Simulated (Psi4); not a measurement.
# BSiH4O2F (SMILES O[SiH2]B(O)F): SCAN/cc-pVTZ (density fitting, sweep point 3)

Aim: the vertical ionisation energy of BSiH4O2F at SCAN/cc-pVTZ (density fitting, sweep point 3), from 2 runs. 

The calculation is run with Psi4 1.11.

4 further runs of the same task are left out: 4 set aside as unsound or not needed.

**1. The structure to begin with**

BSiH4O2F has 9 atoms, charge 0, and is taken as a singlet. SMILES: `O[SiH2]B(O)F`. Geometry: relaxed at PBE0-D4/def2-TZVP. This is one conformer, not always the lowest.

Bond lengths: O1–Si2 1.653 Å, Si2–B3 2.035 Å, B3–O4 1.347 Å, B3–F5 1.342 Å, O1–H6 0.958 Å, Si2–H7 1.484 Å, Si2–H8 1.493 Å, O4–H9 0.965 Å. Some angles: O1–Si2–B3 110.9°, Si2–B3–O4 121.6°, Si2–B3–F5 119.7°, O4–B3–F5 118.7°, O1–Si2–H7 106.4°, O1–Si2–H8 111.4°, B3–Si2–H7 111.6°, B3–Si2–H8 108.7°, Si2–O1–H6 117.1°, B3–O4–H9 113.7°.

**2. A single-point energy at SCAN/cc-pVTZ (density fitting, sweep point 3)**

The input, calc.in:

```
memory 1.6 GB

molecule mol {
  0 1
  O      1.152500     0.650100     1.703000
  Si     0.837600    -0.439800     0.500200
  B     -0.701500     0.194000    -0.670900
  O     -0.968000    -0.381600    -1.859000
  F     -1.488500     1.196900    -0.250400
  H      0.401000     1.098100     2.092900
  H      2.093300    -0.579800    -0.278100
  H      0.493300    -1.781600     1.056300
  H     -1.731300    -0.002600    -2.311100
  symmetry c1
}

set basis cc-pVTZ
set puream true
set scf_type df
set dft_radial_points 35
set dft_spherical_points 110

energy("scan")
```

Command:

```sh
$ psi4 -n 1 calc.in calc.out
```

calc.out:

```text
[...]
  Running in c1 symmetry.
[...]
  Nuclear repulsion =  215.356529037151603
[...]
  Multiplicity = 1
[...]
  Nalpha       = 24
  Nbeta        = 24
[...]
    Number of basis functions: 210
[...]
   @DF-RKS iter   1:  -566.88891553406143   -3.93208e-01   4.72935e-03 DIIS/ADIIS
[...]
   @DF-RKS iter  10:  -567.23813747990425   -4.96823e-08   2.50114e-07 DIIS
[...]
    Orbital Energies [Eh]
    ---------------------
    Doubly Occupied:
       1A    -65.870154     2A    -24.530936     3A    -19.010900
       4A    -18.970968     5A     -6.699579     6A     -5.224267
       7A     -3.569652     8A     -3.568345     9A     -3.567942
      10A     -1.176260    11A     -1.013655    12A     -0.966669
      13A     -0.558718    14A     -0.520489    15A     -0.504125
      16A     -0.452113    17A     -0.428571    18A     -0.412300
      19A     -0.356344    20A     -0.348001    21A     -0.342165
      22A     -0.336014    23A     -0.285534    24A     -0.261176
[...]
  @DF-RKS Final Energy:  -567.23813747990425
   => Energetics <=
    Nuclear Repulsion Energy =            215.3565290371516028
    One-Electron Energy =               -1212.5652434703047220
    Two-Electron Energy =                 484.1604183104229264
    DFT Exchange-Correlation Energy =     -54.1898413571741244
    Empirical Dispersion Energy =           0.0000000000000000
    VV10 Nonlocal Energy =                  0.0000000000000000
    Total Energy =                       -567.2381374799042533
[...]
 Multipole Moments:
 ------------------------------------------------------------------------------------
     Multipole            Electronic (a.u.)      Nuclear  (a.u.)        Total (a.u.)
 ------------------------------------------------------------------------------------
 L = 1.  Multiply by 2.5417464519 to convert [e a0] to [Debye]
 Dipole X            :         -4.2298881            3.4374619           -0.7924262
 Dipole Y            :          2.9995796           -2.8216325            0.1779471
 Dipole Z            :         -1.7215434            1.4127673           -0.3087760
 Magnitude           :                                                    0.8688769
[...]
```

Run time: 6.6 s. Hardware: 1 thread of Intel Xeon 6975P-C (Granite Rapids), shared host; peak memory 0.84 GiB.

**3. The doublet cation at the same level**

The input, bfh4o2si.dat:

```
memory 1600 mb

molecule geom {
  1 2
  O      1.152500     0.650100     1.703000
  Si     0.837600    -0.439800     0.500200
  B     -0.701500     0.194000    -0.670900
  O     -0.968000    -0.381600    -1.859000
  F     -1.488500     1.196900    -0.250400
  H      0.401000     1.098100     2.092900
  H      2.093300    -0.579800    -0.278100
  H      0.493300    -1.781600     1.056300
  H     -1.731300    -0.002600    -2.311100
  symmetry c1
}

set basis cc-pVTZ
set reference uks
set puream true
set scf_type df
set dft_radial_points 35
set dft_spherical_points 110
set maxiter 100

E, wfn = energy("scan", return_wfn=True)
```

Command:

```sh
$ psi4 -n 1 bfh4o2si.dat bfh4o2si.out
```

bfh4o2si.out:

```text
[...]
  Running in c1 symmetry.
[...]
  Nuclear repulsion =  215.356529037151603
[...]
  Multiplicity = 2
[...]
  Nalpha       = 24
  Nbeta        = 23
[...]
    Number of basis functions: 210
[...]
   @DF-UKS iter   1:  -566.57242583013681   -7.67183e-02   4.36840e-03 DIIS/ADIIS
[...]
   @DF-UKS iter  12:  -566.86423193329301   -1.00239e-07   7.46732e-07 DIIS
[...]
   @S^2 Observed:                7.594473853E-01
[...]
    Orbital Energies [Eh]
    ---------------------
    Alpha Occupied:
       1A    -66.136717     2A    -24.757374     3A    -19.259445
       4A    -19.222257     5A     -6.963149     6A     -5.490642
       7A     -3.838251     8A     -3.834880     9A     -3.832467
      10A     -1.398392    11A     -1.243102    12A     -1.220123
      13A     -0.800560    14A     -0.759931    15A     -0.722911
      16A     -0.697337    17A     -0.651812    18A     -0.642450
      19A     -0.614794    20A     -0.595321    21A     -0.559505
      22A     -0.549600    23A     -0.543156    24A     -0.530331
    Alpha Virtual:
      25A     -0.284096    26A     -0.238521    27A     -0.157993
[...]
  @DF-UKS Final Energy:  -566.86423193329301
   => Energetics <=
    Nuclear Repulsion Energy =            215.3565290371516028
    One-Electron Energy =               -1201.0049541860512363
    Two-Electron Energy =                 472.6034587403924547
    DFT Exchange-Correlation Energy =     -53.8192655247857701
    Empirical Dispersion Energy =           0.0000000000000000
    VV10 Nonlocal Energy =                  0.0000000000000000
    Total Energy =                       -566.8642319332930128
[...]
 Multipole Moments:
 ------------------------------------------------------------------------------------
     Multipole            Electronic (a.u.)      Nuclear  (a.u.)        Total (a.u.)
 ------------------------------------------------------------------------------------
 L = 1.  Multiply by 2.5417464519 to convert [e a0] to [Debye]
 Dipole X            :         -3.5093110            3.4374619           -0.0718491
 Dipole Y            :          2.4075532           -2.8216325           -0.4140793
 Dipole Z            :         -1.0616321            1.4127673            0.3511352
 Magnitude           :                                                    0.5476494
[...]
```

Run time: 9.9 s. Hardware: 1 thread of Intel Xeon 6975P-C (Granite Rapids), shared host; peak memory 0.84 GiB.

**4. Summary of results**

At SCAN/cc-pVTZ (density fitting, sweep point 3):

| quantity | value |
| --- | --- |
| singlet BSiH4O2F: total energy | -567.23814 Eh |
| singlet BSiH4O2F: dipole moment | 2.21 D |
| singlet BSiH4O2F: HOMO energy | -7.11 eV |
| singlet BSiH4O2F: LUMO energy | -1.19 eV |
| singlet BSiH4O2F: HOMO–LUMO gap | 5.92 eV |
| doublet cation: total energy | -566.86423 Eh |
| doublet cation: HOMO energy (highest over α and β) | -14.06 eV |
| doublet cation: LUMO energy (lowest over α and β) | -13.26 eV |
| doublet cation: ⟨S²⟩ | 0.759 |
| vertical ionisation energy (to the doublet cation) | 10.174 eV |

In words: Removing an electron at fixed nuclei costs 10.17 eV (235 kcal/mol). The negative HOMO energy of the first species, 7.11 eV, lies 3.07 eV below that difference.
